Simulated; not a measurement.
# V2F: one candidate structure, part 3 of 4

Aim: relax V2F from this start, cubic Laves (C15) type (Fd-3m, No. 227), and see where it ends.

DFT PBE, scalar-relativistic, plane waves, PAW. Earlier steps stand in the parts before.

## 4. Relaxing cell and atoms

Contents of input.yaml:

```yaml
crystal:
  lattice:
    - [0.0, 3.4927210377, 3.4927210377]
    - [3.4927210377, 0.0, 3.4927210377]
    - [3.4927210377, 3.4927210377, 0.0]
  atoms:
    - { symbol: V, position: [0.125, 0.125, 0.125] }
    - { symbol: V, position: [0.625, 0.125, 0.125] }
    - { symbol: V, position: [0.125, 0.125, 0.625] }
    - { symbol: V, position: [0.125, 0.625, 0.125] }
    - { symbol: F, position: [0.5, 0.5, 0.5] }
    - { symbol: F, position: [0.75, 0.75, 0.75] }
basis:
  ecutwfc: 420
kpoints:
  mp_grid: { grid: [10, 10, 10] }
hamiltonian:
  xc: pbe
scf:
  occupations: { method: gaussian, width: 0.1 }
output:
  forces: true
  stress: true
  eigenvalues: true
relax:
  adjacent_minimum: "off"
  f_tol: 0.01
  max_steps: 80
  cell: { stress_tol: 0.05 }
```

On the command line:

```console
$ dft run input.yaml --threads 1 --pin off --max-ram 2560MiB --backend cpu --events-out ev --progress --plain --runs-dir out
```

Log, shortened:

```text
Warning: RAYON_NUM_THREADS=1 ignored (pool sized by the plan → 1); use --threads N
[...]
Pseudopotentials: kind: paw
Pseudopotential: V, paw, valence charge 13, recommended cutoff 420 eV (normal), V.paw
Pseudopotential: F, paw, valence charge 7, recommended cutoff 420 eV (normal), F.paw
Functional definition: PBE
[...]
Crystal: 6 atoms, lattice volume = 85.216 Å³
[...]
  cell:  # Å, volume = 85.2161 Å³
    - [0.0, 3.4927210377, 3.4927210377]
    - [3.4927210377, 0.0, 3.4927210377]
    - [3.4927210377, 3.4927210377, 0.0]
  atoms:
    - { symbol: V, position: [0.125, 0.125, 0.125] }
    - { symbol: V, position: [0.6250000000000001, 0.125, 0.12499999999999994] }
    - { symbol: V, position: [0.125, 0.125, 0.6250000000000001] }
    - { symbol: V, position: [0.125, 0.6250000000000001, 0.12499999999999994] }
    - { symbol: F, position: [0.5, 0.5, 0.5] }
    - { symbol: F, position: [0.75, 0.75, 0.75] }
```

It took 26 s on 1 thread of Intel Xeon Platinum 8259CL at 2.50GHz (Skylake/Cascade Lake), shared host; peak memory 0.5 GiB.

Relaxation path:

| step | E - E(step 1) (eV/cell) | largest force component (eV/Å) | pressure (GPa) | volume (Å³) |
| --- | --- | --- | --- | --- |
| 1 | 0.0000 | 0.0000 | -0.01 | 85.22 |
| 2 | 0.0000 | 0.0000 | -0.01 | 85.22 |

Step 1 is the start. Step 2 repeats the geometry before it on a plane-wave basis chosen anew for that cell, so its energy need not be comparable with the rows above.

Lengths and angles in the start's conventional setting:

|  | before | after | change |
| --- | --- | --- | --- |
| a (Å) | 6.985 | 6.985 | 0.0 % |
| b (Å) | 6.985 | 6.985 | 0.0 % |
| c (Å) | 6.985 | 6.985 | 0.0 % |
| volume (Å³/atom) | 14.20 | 14.20 | 0.0 % |
| shortest distance (Å) | 2.470 | 2.470 | 0.0 % |
| space group (0.01 Å) | Fd-3m | Fd-3m | same |

The run keeps the 48 symmetry operations of the start, so it could not have lowered the symmetry.

## 5. Reference for the rattle test

input.yaml, as its differences from that of step 4:

```diff
@@ -15,3 +15,3 @@
 kpoints:
-  mp_grid: { grid: [10, 10, 10] }
+  mp_grid: { grid: [6, 6, 6] }
 hamiltonian:
@@ -24,6 +24 @@
   eigenvalues: true
-relax:
-  adjacent_minimum: "off"
-  f_tol: 0.01
-  max_steps: 80
-  cell: { stress_tol: 0.05 }
```

On the command line:

```console
$ dft run input.yaml --threads 1 --pin off --max-ram 2560MiB --backend cpu --events-out ev --progress --plain --runs-dir out
```

Log, shortened:

```text
[...]
SCF converged after 8 iterations
Free energy (F): -13258.109224 eV
[...]
E sigma→0 (E₀):  -13258.089005 eV
Entropy (-TS):   -0.040439 eV (-6.740 meV/atom)
Fermi energy:    11.438400 eV
[...]
--- Forces (eV/Å), atoms counted from 1 ---
  atom   1  V      0.00000000    -0.00000000    -0.00000000
  atom   2  V      0.00000000    -0.00000000    -0.00000000
  atom   3  V      0.00000000     0.00000000    -0.00000000
  atom   4  V      0.00000000    -0.00000000     0.00000000
  atom   5  F     -0.00000000     0.00000000    -0.00000000
  atom   6  F     -0.00000000     0.00000000    -0.00000000
[...]
--- Stress (GPa, compression-positive) ---
        0.143844      -0.000000      -0.000000
        0.000000       0.143844      -0.000000
        0.000000      -0.000000       0.143844
  P = ⅓ Tr σ = 0.1438 GPa (1.438 kbar)
--- Band table (eV; the first three rows and the last of 16) ---
[...]
```

Run time: 4.5 s. Hardware: 1 thread of Intel Xeon Platinum 8259CL at 2.50GHz (Skylake/Cascade Lake), shared host; peak memory 0.43 GiB.

(Part 3 of 4 ends here.)
